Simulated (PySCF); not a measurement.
# C₅H₃F₂O₂S−: NMR shifts and electronic excitations in gas and solvents

Aim: compute the NMR shifts and electronic excitations of C₅H₃F₂O₂S− (`[O-]c1ccc(OC(F)F)s1`), and see what a dielectric continuum does where one was used.

The runs use PySCF 2.14.0, with density-fitted response routines of our own; the level of theory stands in each step. All values are computed, except where a source is named. Atoms count from 0, in the outputs and in this text.

## (1) The molecule as given

13 atoms, charge -1, multiplicity 1; geometry from: GFN2-xTB.

Bonds of the start (Å): O0–C1 1.22, C1–C2 1.38, C2–C3 1.41, C3–C4 1.35, C4–O5 1.41, O5–C6 1.33, C6–F7 1.38, C6–F8 1.36, C4–S9 1.75, S9–C1 1.90, C2–H10 1.08, C3–H11 1.08, C6–H12 1.10.

## (2) Geometry optimisation at PBE0-D3(BJ)/def2-SVP

What the job is given:

```
{"job": {"xc": "PBE0", "basis": "def2-SVP", "d3": "d3bj", "grid": 1, "kind": "geom"}, "charge": -1, "multiplicity": 1}
O     -3.183222     0.469401    -1.199640
C     -2.221897     0.089260    -0.550321
C     -2.056358    -0.576456     0.642887
C     -0.734029    -0.819376     1.063113
C      0.204882    -0.367371     0.202195
O      1.602763    -0.510147     0.354171
C      2.302036     0.606039     0.200903
F      2.654704     1.172383     1.408179
F      3.500537     0.331153    -0.375530
S     -0.473007     0.417413    -1.203026
H     -2.918721    -0.876536     1.214593
H     -0.484753    -1.327471     1.980309
H      1.802677     1.392194    -0.391337
```

The log of the run:

```text
step   0  E = -939.46620657  max force = 0.020563
step   1  E = -939.46959688  max force = 0.008811
step   2  E = -939.46993132  max force = 0.003843
step   3  E = -939.47019779  max force = 0.002954
step   4  E = -939.47024854  max force = 0.011519
step   5  E = -939.47057517  max force = 0.005512
step   6  E = -939.47071287  max force = 0.001879
step   7  E = -939.47072038  max force = 0.001667
step   8  E = -939.47075652  max force = 0.001365
step   9  E = -939.47076084  max force = 0.000494
step  10  E = -939.47076640  max force = 0.000489
step  11  E = -939.47076949  max force = 0.000419
optimisation converged
```

Run time: 6.1 min. Hardware: 1 thread, shared host.

Along the way:

| step | energy from step 0 (eV) | largest force component (eV/Å) |
| --- | --- | --- |
| 0 | 0.0000 | 1.0574 |
| 1 | -0.0923 | 0.4531 |
| 2 | -0.1014 | 0.1976 |
| 3 | -0.1086 | 0.1519 |
| 4 | -0.1100 | 0.5923 |
| 5 | -0.1189 | 0.2834 |
| 6 | -0.1226 | 0.0966 |
| 7 | -0.1228 | 0.0857 |
| 8 | -0.1238 | 0.0702 |
| 9 | -0.1239 | 0.0254 |
| 10 | -0.1241 | 0.0251 |
| 11 | -0.1242 | 0.0215 |

Distances of close pairs at the start and the end, largest changes first:

| bond | before (Å) | after (Å) | change (Å) |
| --- | --- | --- | --- |
| C1–C2 | 1.376 | 1.407 | +0.030 |
| C4–O5 | 1.413 | 1.393 | -0.020 |
| C6–F7 | 1.379 | 1.360 | -0.019 |
| C1–S9 | 1.895 | 1.913 | +0.018 |
| O5–C6 | 1.326 | 1.343 | +0.017 |
| C3–H11 | 1.078 | 1.093 | +0.015 |
| C2–H10 | 1.077 | 1.092 | +0.014 |
| C2–C3 | 1.409 | 1.422 | +0.013 |

The final coordinates are the input of the step that follows.

| at the end point | value |
| --- | --- |
| point group (found at 0.08 Å tolerance) | C1 |
| rotational constants (GHz, main isotopes) | 3.047, 0.611, 0.536 |

## (3) NMR shieldings: PBE0/pcSseg-1 in chloroform

What the job is given:

```
{"job": {"kind": "nmr", "xc": "PBE0", "basis": "pcSseg-1", "solvent": "chloroform", "pop": true}, "charge": -1, "multiplicity": 1}
O     -3.262878     0.270478    -1.349211
C     -2.250942     0.000092    -0.719894
C     -1.984358    -0.426421     0.593951
C     -0.617857    -0.644512     0.920297
C      0.252164    -0.421325    -0.104116
O      1.640416    -0.522069    -0.044054
C      2.247962     0.569129     0.448491
F      2.352933     0.509296     1.803423
F      3.513890     0.598027    -0.016462
S     -0.538729     0.109356    -1.566093
H     -2.812156    -0.577479     1.289570
H     -0.270316    -0.960852     1.907112
H      1.724870     1.505362     0.184344
```

Method: GIAO PBE0/pcSseg-1 NMR shielding, non-relativistic, IEF-PCM chloroform.

The log of the run:

```text
coarse grid: 13264 points
cycle   1  E = -939.6612030156  dE =  1.818e+00  |g| = 1.137e+00  |ddm| = 3.670e+00
cycle   2  E = -939.1049644761  dE =  5.562e-01  |g| = 2.026e+00  |ddm| = 2.905e+00
cycle   3  E = -939.8679572395  dE = -7.630e-01  |g| = 3.804e-01  |ddm| = 2.378e+00
cycle   4  E = -939.8978350148  dE = -2.988e-02  |g| = 8.689e-02  |ddm| = 4.230e-01
cycle   5  E = -939.8990039395  dE = -1.169e-03  |g| = 3.087e-02  |ddm| = 8.860e-02
cycle   6  E = -939.8992250182  dE = -2.211e-04  |g| = 9.249e-03  |ddm| = 4.258e-02
cycle   7  E = -939.8992447558  dE = -1.974e-05  |g| = 3.572e-03  |ddm| = 1.102e-02
cycle   8  E = -939.8992471368  dE = -2.381e-06  |g| = 9.641e-04  |ddm| = 3.447e-03
final grid: 129528 points
cycle   9  E = -939.9932452078  dE = -2.443e-05  |g| = 1.341e-02  |ddm| = 3.110e-02
cycle  10  E = -939.9931836896  dE =  6.152e-05  |g| = 2.234e-02  |ddm| = 2.931e-02
cycle  11  E = -939.9932778614  dE = -9.417e-05  |g| = 2.720e-03  |ddm| = 2.061e-02
cycle  12  E = -939.9932793291  dE = -1.468e-06  |g| = 2.935e-04  |ddm| = 2.752e-03
cycle  13  E = -939.9932793419  dE = -1.278e-08  |g| = 1.647e-04  |ddm| = 4.534e-04
cycle  14  E = -939.9932793475  dE = -5.558e-09  |g| = 5.870e-05  |ddm| = 1.922e-04
cycle  15  E = -939.9932793482  dE = -7.146e-10  |g| = 1.375e-05  |ddm| = 5.766e-05
converged SCF energy = -939.9932793482

GIAO shielding tensors (ppm)
atom      isotropic    diamagn.    paramagn.     s11        s22        s33       span
  0 O       11.088     398.173    -387.084   -174.001     -8.213    215.479    389.480
  1 C        0.252     251.031    -250.779    -62.774     15.981     47.547    110.321
  2 C      105.451     254.574    -149.123     69.452    115.880    131.021     61.569
  3 C       63.679     252.675    -188.997    -15.746     63.033    143.749    159.496
  4 C       55.765     256.518    -200.753    -13.170     72.492    107.972    121.142
  5 O      193.452     400.190    -206.739    146.883    187.617    245.857     98.974
  6 C       60.161     243.912    -183.751     46.071     59.765     74.646     28.576
  7 F      272.677     473.362    -200.685    176.785    271.341    369.906    193.121
  8 F      275.976     468.275    -192.299    186.648    290.204    351.076    164.428
  9 S      346.128    1057.058    -710.929    120.521    437.594    480.271    359.750
 10 H       27.153      30.225      -3.071     23.984     26.684     30.792      6.809
 11 H       25.218      31.398      -6.180     22.895     24.329     28.430      5.535
 12 H       25.477      28.389      -2.912     22.356     26.060     28.015      5.660
```

Run time: 85 s. Hardware: 1 thread, shared host.

Shifts follow as δ = σ(reference) − σ, with reference shieldings (ppm) from runs at the same level and on the same kind of geometry: 1H TMS 31.25, 13C TMS 185.2, 19F CFCl3 179.6, 17O H2O 341.0, 33S CS2 495. The references are single molecules in the same continuum, so shifts against H2O, NH3, PH3, H3PO4 or CFCl3 are not on the usual liquid scales and can be off by tens of ppm. Atoms listed in one row are averaged.

| atoms | environment | σ (ppm) | δ (ppm) |
| --- | --- | --- | --- |
| C1 | substituted aromatic carbon next to the ring sulfur | 0.3 | 184.9 |
| C4 | aromatic carbon bearing oxygen | 55.8 | 129.4 |
| C6 | sp3 CH bonded to 2 F and O | 60.2 | 125.0 |
| C3 | aromatic CH | 63.7 | 121.5 |
| C2 | aromatic CH | 105.5 | 79.7 |
| H11 | hydrogen on an aromatic CH | 25.22 | 6.03 |
| H12 | hydrogen on an sp3 CH bonded to 2 F and O | 25.48 | 5.77 |
| H10 | hydrogen on an aromatic CH | 27.15 | 4.09 |
| O0 | oxygen bonded to C | 11.1 | 329.9 |
| O5 | ether oxygen | 193.5 | 147.5 |
| F7, F8 | fluorine of a CF2 group | 274.3 | -94.7 |
| S9 | aromatic ring sulfur | 346 | 149 |

The run also stored atomic charges by several schemes (e):

| atoms | Mulliken | IAO | Hirshfeld | ESP fit |
| --- | --- | --- | --- | --- |
| O0 | -0.52 | -0.59 | -0.41 | -0.61 |
| C1 | 0.12 | 0.21 | 0.03 | 0.49 |
| C2 | -0.27 | -0.39 | -0.20 | -0.69 |
| C3 | -0.06 | -0.21 | -0.12 | -0.13 |
| C4 | -0.10 | -0.07 | -0.04 | -0.05 |
| O5 | -0.47 | -0.35 | -0.16 | -0.27 |
| C6 | 0.69 | 0.61 | 0.19 | 0.55 |
| F7, F8 | -0.31 | -0.32 | -0.13 | -0.26 |
| S9 | -0.04 | -0.02 | -0.13 | -0.27 |

Mayer bond orders: O0–C1 1.76, C1–C2 1.38, C2–C3 1.22, C3–C4 1.59, C4–O5 0.85, O5–C6 1.06, C6–F7 0.96, C6–F8 0.99, C4–S9 1.06, S9–C1 0.87.

Ring of atoms C1, C2, C3, C4, S9: NICS(0) -11.2, NICS(1) -7.1, NICS(1)zz -12.8 ppm (means of both faces).

## (4) Shielding tensors: PBE0/pcSseg-1 in dimethylsulfoxide

Settings changed since step 3:

```diff
@@ -1,2 +1,2 @@
-{"job": {"kind": "nmr", "xc": "PBE0", "basis": "pcSseg-1", "solvent": "chloroform", "pop": true}, "charge": -1, "multiplicity": 1}
+{"job": {"kind": "nmr", "xc": "PBE0", "basis": "pcSseg-1", "solvent": "dimethylsulfoxide", "pop": false}, "charge": -1, "multiplicity": 1}
 O     -3.262878     0.270478    -1.349211
```

Method: GIAO PBE0/pcSseg-1 NMR shielding, non-relativistic, IEF-PCM dimethylsulfoxide.

The log of the run:

```text
coarse grid: 13264 points
cycle   1  E = -939.6824588922  dE =  1.797e+00  |g| = 1.132e+00  |ddm| = 3.669e+00
cycle   2  E = -939.1981761517  dE =  4.843e-01  |g| = 1.948e+00  |ddm| = 2.752e+00
cycle   3  E = -939.8916114777  dE = -6.934e-01  |g| = 3.423e-01  |ddm| = 2.189e+00
cycle   4  E = -939.9153201764  dE = -2.371e-02  |g| = 8.080e-02  |ddm| = 3.728e-01
cycle   5  E = -939.9163494262  dE = -1.029e-03  |g| = 2.646e-02  |ddm| = 7.884e-02
cycle   6  E = -939.9165104061  dE = -1.610e-04  |g| = 6.795e-03  |ddm| = 3.557e-02
cycle   7  E = -939.9165204234  dE = -1.002e-05  |g| = 2.718e-03  |ddm| = 7.830e-03
cycle   8  E = -939.9165218492  dE = -1.426e-06  |g| = 6.810e-04  |ddm| = 2.424e-03
final grid: 129528 points
cycle   9  E = -940.0104986548  dE = -2.446e-05  |g| = 1.347e-02  |ddm| = 3.114e-02
cycle  10  E = -940.0104414108  dE =  5.724e-05  |g| = 2.196e-02  |ddm| = 2.861e-02
cycle  11  E = -940.0105319355  dE = -9.052e-05  |g| = 2.508e-03  |ddm| = 1.955e-02
cycle  12  E = -940.0105331621  dE = -1.227e-06  |g| = 2.737e-04  |ddm| = 2.475e-03
cycle  13  E = -940.0105331727  dE = -1.056e-08  |g| = 1.531e-04  |ddm| = 4.016e-04
cycle  14  E = -940.0105331774  dE = -4.701e-09  |g| = 5.163e-05  |ddm| = 1.720e-04
cycle  15  E = -940.0105331779  dE = -5.277e-10  |g| = 1.244e-05  |ddm| = 4.891e-05
converged SCF energy = -940.0105331779

GIAO shielding tensors (ppm)
atom      isotropic    diamagn.    paramagn.     s11        s22        s33       span
  0 O       19.844     398.634    -378.790   -161.391      1.364    219.559    380.950
  1 C        0.034     251.389    -251.355    -61.593     16.684     45.010    106.603
  2 C      104.814     254.673    -149.859     67.890    115.302    131.249     63.359
  3 C       62.876     252.558    -189.682    -16.836     61.556    143.907    160.743
  4 C       54.912     256.449    -201.537    -14.906     72.364    107.277    122.183
  5 O      194.562     400.330    -205.768    147.979    188.638    247.068     99.088
  6 C       60.157     243.890    -183.732     46.443     60.213     73.815     27.372
  7 F      273.222     473.251    -200.029    177.010    272.707    369.950    192.941
  8 F      276.108     468.184    -192.077    186.335    290.885    351.103    164.769
  9 S      345.143    1057.030    -711.887    123.004    434.452    477.973    354.970
 10 H       26.998      30.133      -3.135     23.807     26.450     30.737      6.931
 11 H       25.064      31.174      -6.110     22.654     24.209     28.329      5.675
 12 H       25.375      28.168      -2.793     22.181     26.031     27.912      5.731
```

Wall time 78 s (1 thread, shared host).

In short: δ C1 185.4, C4 130.6, C6 125.3, C3 122.6, H11 6.17, H12 5.86 ppm.

[end of part 1 of 2]
